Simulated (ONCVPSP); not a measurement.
**An ONCV potential for germanium, from input to tests**

Aim: build the potential from the settings below, then test how well it stands in for the atom: other configurations, scattering, ghost states and the plane-wave cutoff that it needs.

Method: ONCVPSP 4.0.1, PBE, fully relativistic.

2 further runs of the same task are left out: 2 set aside as unsound or not needed.

**1. Starting point**

Typed settings, in words:

```
element                 : germanium (Ge, Z = 32)
type                    : optimised norm-conserving Vanderbilt (ONCV)
frozen core             : [Ar]
valence charge          : 14
reference configuration : 3d10 4s2 4p2
partial waves           : 4s: rc 1.55 bohr, ncon 4, nbas 7, qcut 5.3 1/bohr, 2 projectors, debl 2.9 Ha; 4p: rc 2.20 bohr, ncon 5, nbas 10, qcut 4.4 1/bohr, 2 projectors, debl 2.2 Ha; 3d: rc 0.75 bohr, ncon 3, nbas 7, qcut 24.7 1/bohr, 2 projectors, debl 3.7 Ha
local potential         : polynomial inside 0.55 bohr (lpopt 2, dvloc0 6 Ha)
core correction         : Teter function, fcfact 2.25, rcfact 1.8
```

The nodes and maxima of the atom's own shells, from an earlier all-electron run, set the scale for the radii.

All-electron outer shells of the reference configuration (PBE, scalar-relativistic, ld1.x):

| shell | level (eV) | outermost node (bohr) | outermost maximum (bohr) |
| --- | --- | --- | --- |
| 3s | -168.49 | 0.26 | 0.54 |
| 3p | -115.62 | 0.23 | 0.54 |
| 3d | -29.31 | – | 0.50 |
| 4s | -11.73 | 0.77 | 1.75 |
| 4p | -3.90 | 0.82 | 2.22 |

**2. Generating the potential**

Ge.dat

```
# ATOM AND REFERENCE CONFIGURATION
# atsym  z   nc   nv     iexc    psfile
  Ge 32.00    5    3        4      upf
#
#   n    l    f
    1    0    2.00
    2    0    2.00
    2    1    6.00
    3    0    2.00
    3    1    6.00
    3    2   10.00
    4    0    2.00
    4    1    2.00
#
# PSEUDOPOTENTIAL AND OPTIMIZATION
# lmax
    2
#
#   l,   rc,      ep,       ncon, nbas, qcut
    0    1.55    0.00    4    7    5.30
    1    2.20    0.00    5   10    4.40
    2    0.75    0.00    3    7   24.70
#
# LOCAL POTENTIAL
# lloc, lpopt,  rc(5),   dvloc0
    4    2    0.55    6.00
#
# VANDERBILT-KLEINMAN-BYLANDER PROJECTORs
# l, nproj, debl
    0    2    2.90
    1    2    2.20
    2    2    3.70
#
# MODEL CORE CHARGE
# icmod, fcfact, rcfact
    3    2.25    1.80
#
# LOG DERIVATIVE ANALYSIS
# epsh1, epsh2, depsh
   -3.00    5.00    0.02
#
# OUTPUT GRID
# rlmax, drl
    6.00    0.01
#
# TEST CONFIGURATIONS
# ncnf
    4
# nvcnf
#   n    l    f
    3
    3    2   10.00
    4    0    2.00
    4    1    1.00
#
    3
    3    2   10.00
    4    0    2.00
    4    1    0.00
#
    3
    3    2   10.00
    4    0    1.00
    4    1    0.00
#
    3
    3    2    9.00
    4    0    2.00
    4    1    3.00
#
```

On the command line:

```sh
$ oncvpspr.x < Ge.dat > Ge.out
```

What the program wrote to Ge.out (without the consistency checks and plot data):

```text
ONCVPSP  (Optimized Norm-Conservinng Vanderbilt PSeudopotential)
relativistic version 4.0.1

#   n    l    f        energy (Ha)
    1    0    2.00    -4.0269500D+02
    2    0    2.00    -5.0391846D+01
    2    1    6.00    -4.3650050D+01    -4.4821355D+01
    3    0    2.00    -6.1898487D+00
    3    1    6.00    -4.1964749D+00    -4.3536227D+00
    3    2   10.00    -1.0682496D+00    -1.0897421D+00
    4    0    2.00    -4.3103540D-01
    4    1    2.00    -1.4091851D-01    -1.4778072D-01

Reference configufation results
  iterations    24
  all-electron total energy (Ha)   -2.09893258D+03

Begin loop to  construct optimized pseudo wave functions
and semi-local pseudopoentials for all angular momenta

   Wellstate for l =  0  n =  6 kap= -1
     eigenvalue =   2.4690
     asymptotic potential =   2.9690
     half-point radius =  3.4775

Calculating optimized projector #   1

 for l=   0

    Fraction of norm inside rc  0.251010
    Optimizing pswf for qcut=   5.30 a_B^-1,  ecut=  14.04 Ha
    Residual kinetic energy error=  4.90D-05 Ha

    Energy error per electron        Cutoff
         Ha          eV             Ha
         0.01000     0.27211        6.32
         0.00100     0.02721        8.97
         0.00010     0.00272       11.77
         0.00001     0.00027       47.47

Calculating optimized projector #   2

 for l=   0

    Fraction of norm inside rc  0.098234
    Optimizing pswf for qcut=   5.30 a_B^-1,  ecut=  14.04 Ha
    Residual kinetic energy error=  2.48D-03 Ha

    Energy error per electron        Cutoff
         Ha          eV             Ha
         0.01000     0.27211       11.21
         0.00100     0.02721       15.96
         0.00010     0.00272       37.13
         0.00001     0.00027       69.06

   Wellstate for l =  1  n =  6 kap= -2
     eigenvalue =   2.0591
     asymptotic potential =   2.5591
     half-point radius =  4.1500

Calculating optimized projector #   1

 for l=   1

    Fraction of norm inside rc  0.320875
    Optimizing pswf for qcut=   4.39 a_B^-1,  ecut=   9.65 Ha
    Residual kinetic energy error=  6.14D-05 Ha

    Energy error per electron        Cutoff
         Ha          eV             Ha
         0.01000     0.27211        1.81
         0.00100     0.02721        5.92
         0.00010     0.00272        9.13
         0.00001     0.00027       38.38

Calculating optimized projector #   2

 for l=   1

    Fraction of norm inside rc  0.141166
    Optimizing pswf for qcut=   4.39 a_B^-1,  ecut=   9.65 Ha
    Residual kinetic energy error=  7.13D-04 Ha

    Energy error per electron        Cutoff
         Ha          eV             Ha
         0.01000     0.27211        6.29
         0.00100     0.02721        9.26
         0.00010     0.00272       19.42
         0.00001     0.00027       49.26

   Wellstate for l =  1  n =  6 kap=  1
     eigenvalue =   2.0522

Calculating optimized projector #   1

 for l=   1

    Fraction of norm inside rc  0.337681
    Optimizing pswf for qcut=   4.39 a_B^-1,  ecut=   9.65 Ha
    Residual kinetic energy error=  6.81D-05 Ha

    Energy error per electron        Cutoff
         Ha          eV             Ha
         0.01000     0.27211        1.89
         0.00100     0.02721        5.87
         0.00010     0.00272        9.24
         0.00001     0.00027       41.47

Calculating optimized projector #   2

 for l=   1

    Fraction of norm inside rc  0.142344
    Optimizing pswf for qcut=   4.39 a_B^-1,  ecut=   9.65 Ha
    Residual kinetic energy error=  7.66D-04 Ha

    Energy error per electron        Cutoff
         Ha          eV             Ha
         0.01000     0.27211        6.23
         0.00100     0.02721        9.34
         0.00010     0.00272       20.17
         0.00001     0.00027       61.58

   Wellstate for l =  2  n =  5 kap= -3
     eigenvalue =   2.6318
     asymptotic potential =   3.1318
     half-point radius =  2.8041

Calculating optimized projector #   1

 for l=   2

    Fraction of norm inside rc  0.604468
    Optimizing pswf for qcut=  24.72 a_B^-1,  ecut= 305.63 Ha
    Residual kinetic energy error=  6.93D-09 Ha

    Energy error per electron        Cutoff
         Ha          eV             Ha
         0.01000     0.27211      161.84
         0.00100     0.02721      197.45
         0.00010     0.00272      226.51
         0.00001     0.00027      250.66

Calculating optimized projector #   2

 for l=   2

    Fraction of norm inside rc  0.042538
    Optimizing pswf for qcut=  24.72 a_B^-1,  ecut= 305.63 Ha
    Residual kinetic energy error=  2.29D-09 Ha

    Energy error per electron        Cutoff
         Ha          eV             Ha
         0.01000     0.27211      133.42
         0.00100     0.02721      175.23
         0.00010     0.00272      210.15
         0.00001     0.00027      238.89

   Wellstate for l =  2  n =  5 kap=  2
     eigenvalue =   2.6103

Calculating optimized projector #   1

 for l=   2

    Fraction of norm inside rc  0.609571
    Optimizing pswf for qcut=  24.72 a_B^-1,  ecut= 305.63 Ha
    Residual kinetic energy error=  7.04D-09 Ha

    Energy error per electron        Cutoff
         Ha          eV             Ha
         0.01000     0.27211      162.50
         0.00100     0.02721      198.02
         0.00010     0.00272      227.02
         0.00001     0.00027      251.13

Calculating optimized projector #   2

 for l=   2

    Fraction of norm inside rc  0.042307
    Optimizing pswf for qcut=  24.72 a_B^-1,  ecut= 305.63 Ha
    Residual kinetic energy error=  2.40D-09 Ha

    Energy error per electron        Cutoff
         Ha          eV             Ha
         0.01000     0.27211      133.94
         0.00100     0.02721      175.72
         0.00010     0.00272      210.59
         0.00001     0.00027      239.31

Construct Vanderbilt / Kleinmman-Bylander projectors

B matrix Hermiticity error, ll=  0  kap= -1
   1   2   -1.7654D-04

  Orthonormal projector coefficients  1.3035E+01  6.4746E+00

B matrix Hermiticity error, ll=  1  kap= -2
   1   2   -9.1017D-05

  Orthonormal projector coefficients  7.8257E+00  5.3984E-01

B matrix Hermiticity error, ll=  1  kap=  1
   1   2   -9.2820D-05

  Orthonormal projector coefficients  7.9453E+00  5.6107E-01

B matrix Hermiticity error, ll=  2  kap= -3
   1   2   -5.6471D-04

  Orthonormal projector coefficients -3.7304E+01 -8.0753E+00

B matrix Hermiticity error, ll=  2  kap=  2
   1   2   -5.7039D-04

  Orthonormal projector coefficients -3.7448E+01 -8.0871E+00

 Orthonormal scalar projector coefficients, l =  1
  7.8648E+00  5.4713E-01  4.9521E-04  7.3164E-05

 Orthonormal spin-orbit projector coefficients, l =  1
 -1.6325E-01  6.1954E-02  1.2422E-02 -4.9636E-03

 Orthonormal scalar projector coefficients, l =  2
 -3.7361E+01 -8.0800E+00 -1.0882E-05 -4.1534E-08

 Orthonormal spin-orbit projector coefficients, l =  2
  6.2268E-02  8.3894E-03 -8.3276E-03 -1.3939E-05

Model core correction analysis
  based on d2Exc/dn_idn_j

d2excae - all-electron derivatives

   -2.799783D-02   -4.854108D-03   -2.185079D-03
   -4.853878D-03   -2.609130D-02   -1.975612D-02
   -2.185015D-03   -1.975584D-02   -2.085291D-02

d2excps - pseudofunction derivatives with no core correction

   -5.389467D-02   -6.135650D-03   -2.604578D-03
   -6.134982D-03   -3.314483D-02   -2.493305D-02
   -2.604391D-03   -2.493214D-02   -2.640715D-02

rms 2nd derivative error    9.477918E-03

rmatch, rhocmatch    0.7372   19.0766

Teter function model core charge with specified parameters

d2excps - pseudofunction derivatives with core correction

   -3.985560D-02   -4.935448D-03   -2.216290D-03
   -4.935170D-03   -3.071936D-02   -2.390031D-02
   -2.216150D-03   -2.389808D-02   -2.592751D-02

rms 2nd derivative error    4.967950E-03

Pseudoatom total energy  -94.170821

Diagnostic tests using Vanderbilt-Kleinman-Bylander pseudopotentials
  relativistic with J = L +/- 1/2 projectors

   l  kap   rcore       rmatch      e in        delta e    norm test   slope test

   0  -1   1.5571661   1.6044450  -0.4310354  -0.0000012   1.0000460   1.0000239
run_diag_r: lschvkbbe ERROR   2   0  -1  60  2.46896459E+00  2.17206813E+00
   0  -1   1.5571661   1.6044450   2.4689646  -0.2968965   0.1225292   0.1987836

   1  -2   2.2030168   2.2699052  -0.1409185  -0.0000010   1.0000121   1.0001029
   1   1   2.2030168   2.2699052  -0.1477807   0.0000012   1.0000150   0.9999933
   1  -2   2.2030168   2.2699052   2.0590815   0.0000119   1.0003821   1.0003821
   1   1   2.2030168   2.2699052   2.0495239   0.0000138   1.0003114   1.0003114

   2  -3   0.7505529   0.7733413  -1.0682496  -0.0001337   1.0002140   1.0003142
   2   2   0.7505529   0.7733413  -1.0897421   0.0001137   1.0002475   1.0000883
   2  -3   0.7505529   0.7733413   2.6317504  -0.0000970   1.0006119   1.0006119
   2   2   0.7505529   0.7733413   2.6291977  -0.0000931   1.0006154   1.0006154

Diagnostic tests using Vanderbilt-Kleinman-Bylander pseudopotentials
  relativistic with scalar and spin-orbit non-local projectors

   l  kap   rcore       rmatch      e in        delta e    norm test   slope test

   0  -1   1.5571661   1.6044450  -0.4310354  -0.0000012   1.0000460   1.0000239
run_diag_r: lschvkbbe ERROR   2   0  -1  60  2.46896459E+00  2.17206813E+00
   0  -1   1.5571661   1.6044450   2.4689646  -0.2968965   0.1225292   0.1987836

   1  -2   2.2030168   2.2699052  -0.1409185  -0.0000360   0.9999479   0.9946469
   1   1   2.2030168   2.2699052  -0.1477807  -0.0000353   0.9999551   0.9972927
   1  -2   2.2030168   2.2699052   2.0590815   0.0000057   1.0003683   1.0003683
   1   1   2.2030168   2.2699052   2.0495239   0.0000093   1.0002999   1.0002999

   2  -3   0.7505529   0.7733413  -1.0682496  -0.0001306   1.0002141   1.0003168
   2   2   0.7505529   0.7733413  -1.0897421   0.0001166   1.0002477   1.0000907
   2  -3   0.7505529   0.7733413   2.6317504  -0.0000938   1.0006122   1.0006122
   2   2   0.7505529   0.7733413   2.6291977  -0.0000904   1.0006157   1.0006157

Ghost test for J = L + 1/2

 Testing for bound ghosts
   n   l    E NL Schr. Eq   E Basis Diag.   E Cutoff

       0                       -4.387549     76.73  WARNING - GHOST(-)
   1   0       -0.431037       -0.417268     76.73

   2   1       -0.140919       -0.133100    102.70

   3   2       -1.068383       -1.043079    457.60

 Testing for highly-localized positive-energy ghosts
       l    <radius>/rc     E Basis Diag.   E Cutoff

       1        0.232295        2.518145    102.70  WARNING - GHOST(+)

Ghost test for J = L - 1/2

 Testing for bound ghosts
   n   l    E NL Schr. Eq   E Basis Diag.   E Cutoff

       0                       -4.387549     76.73  WARNING - GHOST(-)
   1   0       -0.431037       -0.417268     76.73

   2   1       -0.147779       -0.140701    102.70

   3   2       -1.089628       -1.065268    457.60

 Testing for highly-localized positive-energy ghosts
       l    <radius>/rc     E Basis Diag.   E Cutoff

       1        0.243953        2.711495    102.70  WARNING - GHOST(+)

Test configuration 0

   n   l kap    f        eae           eps        diff
   1   0  -1  2.0000 -402.69500252
   2   0  -1  2.0000  -50.39184599
   2   1  -2  4.0000  -43.65005038
   2   1   1  2.0000  -44.82135545
   3   0  -1  2.0000   -6.18984873
   3   1  -2  4.0000   -4.19647487
   3   1   1  2.0000   -4.35362269
   3   2  -3  6.0000   -1.06824963   -1.06838338   -1.34E-04
   3   2   2  4.0000   -1.08974208   -1.08962839    1.14E-04
   4   0  -1  2.0000   -0.43103540   -0.43103656   -1.15E-06
   4   1  -2  1.3333   -0.14091851   -0.14091947   -9.58E-07
   4   1   1  0.6667   -0.14778072   -0.14777949    1.23E-06

    Total energies and differences
      AE_ref= -2.09893258E+03  AE_tst= -2.09893258E+03  dif=  0.00E+00
      PS_ref= -9.41708210E+01  PS_tst= -9.41708210E+01  dif=  9.95E-13
      PSP excitation error= -9.95E-13

Test configuration 1

   n   l kap    f        eae           eps        diff
   1   0  -1  2.0000 -403.02989821
   2   0  -1  2.0000  -50.72401824
   2   1  -2  4.0000  -43.98255626
   2   1   1  2.0000  -45.15390566
   3   0  -1  2.0000   -6.52154486
   3   1  -2  4.0000   -4.52820192
   3   1   1  2.0000   -4.68534547
   3   2  -3  6.0000   -1.39927099   -1.39790941    1.36E-03
   3   2   2  4.0000   -1.42079367   -1.41916919    1.62E-03
   4   0  -1  2.0000   -0.72969703   -0.72994807   -2.51E-04
   4   1  -2  0.6667   -0.41020880   -0.41037602   -1.67E-04
   4   1   1  0.3333   -0.41916275   -0.41933167   -1.69E-04

    Total energies and differences
      AE_ref= -2.09893258E+03  AE_tst= -2.09865893E+03  dif=  2.74E-01
      PS_ref= -9.41708210E+01  PS_tst= -9.38971160E+01  dif=  2.74E-01
      PSP excitation error= -5.34E-05

Test configuration 2

   n   l kap    f        eae           eps        diff
   1   0  -1  2.0000 -403.43890911
   2   0  -1  2.0000  -51.12672019
   2   1  -2  4.0000  -44.38598360
   2   1   1  2.0000  -45.55743236
   3   0  -1  2.0000   -6.92308166
   3   1  -2  4.0000   -4.92969802
   3   1   1  2.0000   -5.08685482
   3   2  -3  6.0000   -1.79891285   -1.79499946    3.91E-03
   3   2   2  4.0000   -1.82050702   -1.81629595    4.21E-03
   4   0  -1  2.0000   -1.07478397   -1.07627236   -1.49E-03
   4   1  -2  0.0000   -0.72415412   -0.72415412    0.00E+00
   4   1   1  0.0000   -0.73539705   -0.73539705    0.00E+00

    Total energies and differences
      AE_ref= -2.09893258E+03  AE_tst= -2.09809143E+03  dif=  8.41E-01
      PS_ref= -9.41708210E+01  PS_tst= -9.33290764E+01  dif=  8.42E-01
      PSP excitation error= -5.94E-04

Test configuration 3

psatom_r: WARNING lschvkbb convergence error n,l,kap,iter=   1   0  -1

'
ea(ii),et,emin,emax -1.140990E+00 -1.166916E+00 -1.166916E+00 -1.166916E+00

psatom_r: WARNING lschvkbb convergence error n,l,kap,iter=   3   2  -3

(
ea(ii),et,emin,emax -1.912169E+00 -1.720952E+00 -1.720952E+00 -1.720952E+00

psatom_r: WARNING lschvkbb convergence error n,l,kap,iter=   3   2  -3

)
ea(ii),et,emin,emax -1.912169E+00 -1.720952E+00 -1.720952E+00 -1.720952E+00

psatom_r: WARNING lschvkbb convergence error n,l,kap,iter=   1   0  -1

)
ea(ii),et,emin,emax -1.096711E+00 -1.206382E+00 -1.206382E+00 -1.206382E+00

psatom_r: WARNING lschvkbb convergence error n,l,kap,iter=   2   1  -2

)
ea(ii),et,emin,emax -7.616751E-01 -8.378426E-01 -8.378426E-01 -8.378426E-01
run_config_r: WARNING for fully non-local PS atom,
 WARNING no output for configuration 4

Test configuration 4

psatom_r: WARNING lschvkbb convergence error n,l,kap,iter=   1   0  -1

ea(ii),et,emin,emax -4.651303E-01 -4.681186E-01 -4.681186E-01 -4.681186E-01

psatom_r: WARNING lschvkbb convergence error n,l,kap,iter=   3   2  -3

ea(ii),et,emin,emax -1.232119E+00 -1.108907E+00 -1.108907E+00 -1.108907E+00

psatom_r: WARNING lschvkbb convergence error n,l,kap,iter=   1   0  -1

ea(ii),et,emin,emax -4.651303E-01 -4.186173E-01 -4.186173E-01 -4.186173E-01

psatom_r: WARNING lschvkbb convergence error n,l,kap,iter=   2   1  -2

ea(ii),et,emin,emax -1.604775E-01 -1.444298E-01 -1.444298E-01 -1.444298E-01
run_config_r: WARNING for fully non-local PS atom,
 WARNING no output for configuration 5
```

Wall time 7.2 s (1 thread, shared host).

Densities times 4π (e/bohr³); a dash where the program caps the true core:

```
r (bohr)  pseudo valence  true core  model core
   0.110           7.875          –          42
   0.330           91.94      118.7       35.26
   0.550           44.48      49.94        24.7
   0.770           16.42       15.7       14.25
   0.990           6.361      3.861       6.603
   1.210           2.835     0.8855       2.356
   1.430           1.537     0.2002      0.5957
   1.650          0.9729    0.04555      0.0879
   1.870          0.6644    0.01047    0.003424
   2.090          0.4664   0.002443   0.0005174
   2.310          0.3304  0.0005768   0.0007011
   2.530          0.2345  0.0001378    7.22e-05
   2.750          0.1665  3.325e-05   1.721e-05
```

**3. Transferability, from the output's test configurations**

2 tests gave no usable energy difference (3d10 4s1 4p0; 3d9 4s2 4p3).

Excitation and ionisation energies from 3d10 4s2 4p2, with the error of the potential.

```csv
valence configuration,charge,ΔE all-electron (eV),error AE − PS (meV)
3d10 4s2 4p1,+1,7.446,-1.5
3d10 4s2 4p0,+2,22.889,-16
```

**4. Logarithmic derivatives**

Taken from the files of the generation run. The phase is arctan(r·R′/R) of the radial function R, unwrapped, with energies in Ha. A pole is an energy at which the radial function vanishes at the test radius. The pseudo phase is shifted by a multiple of π to meet the all-electron one at the reference energy. Levels narrower than the energy grid can be missing from the poles. n/a: a narrow level or a reset projector energy made the automatic matching unsafe. The last column is the largest difference on the grid between −0.5 and +0.5 Ha.

| channel | radius (bohr) | reference (Ha) | poles AE | poles PS | window around the reference with phases within 0.05 rad (Ha) | largest difference near zero (rad) |
| --- | --- | --- | --- | --- | --- | --- |
| s | 1.58 | -0.43 | 3.32 | 3.32 | the whole range | 0.000 |
| p3/2 | 2.23 | -0.14 | 1.17 | 1.16 | n/a | n/a |
| p1/2 | 2.23 | -0.15 | 1.12 | 1.11, 2.72 | below 2.6 | 0.000 |
| d5/2 | 0.76 | -1.07 | 3.45 | 3.45 | the whole range | 0.000 |
| d3/2 | 0.76 | -1.09 | 3.38 | 3.38 | the whole range | 0.000 |

Phases (rad) along the scan:

```
E (Ha)  p3/2 AE  p3/2 PS  p1/2 AE  p1/2 PS
 -2.98    1.325    1.323    1.324    1.323
 -2.54    1.293    1.292    1.292    1.292
 -2.10    1.248    1.247    1.247    1.246
 -1.66    1.175    1.174    1.173    1.173
 -1.22    1.039    1.038    1.035    1.034
 -0.78    0.700    0.699    0.682    0.681
 -0.34   -0.300   -0.300   -0.350   -0.351
  0.10   -1.125   -1.125   -1.148   -1.148
  0.54   -1.400   -1.400   -1.412   -1.413
  0.98   -1.530   -1.531   -1.541   -1.541
  1.42   -1.621   -1.621   -1.632   -1.632
  1.86   -1.709   -1.709   -1.723   -1.723
  2.30   -1.829   -1.831   -1.855   -1.856
  2.74   -2.086   -5.192   -2.159   -5.041
  3.18   -3.015   -6.019   -3.258   -6.191
  3.62   -4.118   -7.194   -4.189   -7.263
  4.06   -4.415   -7.531   -4.439   -7.553
  4.50   -4.532   -7.659   -4.544   -7.669
  4.94   -4.596   -7.727   -4.604   -7.734
```

**5. Plane-wave cutoff and ghosts**

From the same output: the cutoffs (Ha) at which the residual kinetic energy of the hardest occupied pseudo-wave falls to 1 and 0.1 mHa per electron are 198 Ha and 227 Ha.

The program's own ghost test: GHOST(-) flagged for s at -119.4 eV; GHOST(+) flagged for p3/2 at 68.5 eV, p1/2 at 73.8 eV.

Cutoff (Ha) at which the first wave of each channel reaches a given error (Ha per electron):

```
  error     s     p      d
1.0e-02   6.3   1.8  161.8
3.2e-03   7.8   2.7  180.9
1.0e-03   9.0   5.9  197.5
3.2e-04  10.3   7.6  212.7
1.0e-04  11.8   9.1  226.5
3.2e-05  28.9  13.8  239.2
1.0e-05  47.5  38.4  250.7
```

**6. Outcome**

| quantity | value |
| --- | --- |
| cutoffs for 1 and 0.1 mHa per electron, occupied waves | 198 Ha and 227 Ha |
| bound ghosts | s at -119.39 eV |
| GHOST(+) flags | p3/2 at 69 eV, p1/2 at 74 eV |
| largest test error (AE − PS) | -16 meV, for 3d10 4s2 4p0 (2 tests unsolved) |
| largest phase difference near zero energy, channels read | 0.000 rad |
| rms error of d²Exc/dn², without and with the model core | 9.48 and 4.97 mHa |

What this shows: A bound ghost (s) makes it unfit for use: electrons can fall into a state that the atom doesn't have. The worst unpolarised test, 3d10 4s2 4p0, is off by 16 meV on 22.9 eV; by total energies transferability rates as good where solved. Atomic tests can pass in spite of a ghost, since they solve only for the levels asked. Of the tests 2 gave no usable energy difference, which is a warning in itself. The potential is very hard: the looser tolerance needs 198 Ha. At the looser tolerance the 3d wave is the slowest; 4s needs 9 Ha. Near zero energy the phases of the channels with partial waves that could be evaluated agree within 0.001 rad. The program also flags highly localised states, GHOST(+) (p3/2, p1/2).
